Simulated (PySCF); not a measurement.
# CH3O3Re (Re(O)3(CH3)): the cost of one run

The runs use PySCF 2.14.0; r2SCAN, Re def2-SVP with ECP60, O def2-SVP, C def2-SVP, H def2-SVP; scalar-relativistic core potentials, no spin–orbit coupling.

4 further runs of the same task are left out: 2 for a known fault of the program, 1 that didn't finish, 1 set aside as unsound or not needed.

## (1) Where the work starts

8 atoms, charge 0, spin multiplicity 1.

Bond lengths: Re1–O2 1.480 Å, Re1–O3 1.480 Å, Re1–O4 1.480 Å, Re1–C5 2.014 Å, C5–H6 1.090 Å, C5–H7 1.090 Å, C5–H8 1.090 Å. Angles: O2–Re1–O3 109.5°, O2–Re1–O4 109.5°, O2–Re1–C5 109.5°, O3–Re1–O4 109.5°, O3–Re1–C5 109.5°, O4–Re1–C5 109.5°, Re1–C5–H6 109.5°, Re1–C5–H7 109.5°, Re1–C5–H8 109.5°, H6–C5–H7 109.5°, H6–C5–H8 109.5°, H7–C5–H8 109.5°.

Coordinates:

```
atom     x (Å)     y (Å)     z (Å)
 Re1   0.00000   0.00000   0.00000
  O2   0.85450   0.85450   0.85450
  O3  -0.85450  -0.85450   0.85450
  O4   0.85450  -0.85450  -0.85450
  C5  -1.16280   1.16280  -1.16280
  H6  -1.79210   0.53340  -1.79210
  H7  -1.79210   1.79210  -0.53340
  H8  -0.53340   1.79210  -1.79210
```

Formal oxidation states: Re +7.

## (2) SCF at the start, singlet

The input, run.py (the lines that set the calculation):

```python
mol = gto.M(atom='''
Re     0.00000     0.00000     0.00000
O      0.85450     0.85450     0.85450
O     -0.85450    -0.85450     0.85450
O      0.85450    -0.85450    -0.85450
C     -1.16280     1.16280    -1.16280
H     -1.79210     0.53340    -1.79210
H     -1.79210     1.79210    -0.53340
H     -0.53340     1.79210    -1.79210''',
    basis={'Re': 'def2-SVP', 'O': 'def2-SVP', 'C': 'def2-SVP', 'H': 'def2-SVP'},
    ecp={'Re': 'def2-SVP'},
    charge=0, spin=0)
mf = dft.RKS(mol, xc='R2SCAN')
mf.grids.atom_grid = (50, 194)
mf = mf.density_fit()  # fitting sets: Re def2-universal-JKFIT, O def2-universal-JKFIT, C def2-universal-JKFIT, H def2-universal-JKFIT
mf.conv_tol = 1e-08; mf.max_cycle = 55
mf.kernel(dm0)  # dm0: free metal ions and neutral atoms
```

Run with:

```
$ OMP_NUM_THREADS=2 python run.py
```

**Question.** How long does this run take on 2 threads of Intel Xeon 6975P-C (Granite Rapids), shared host, and how much memory does it need?

About 5.3 s, with a peak of 0.56 GiB.
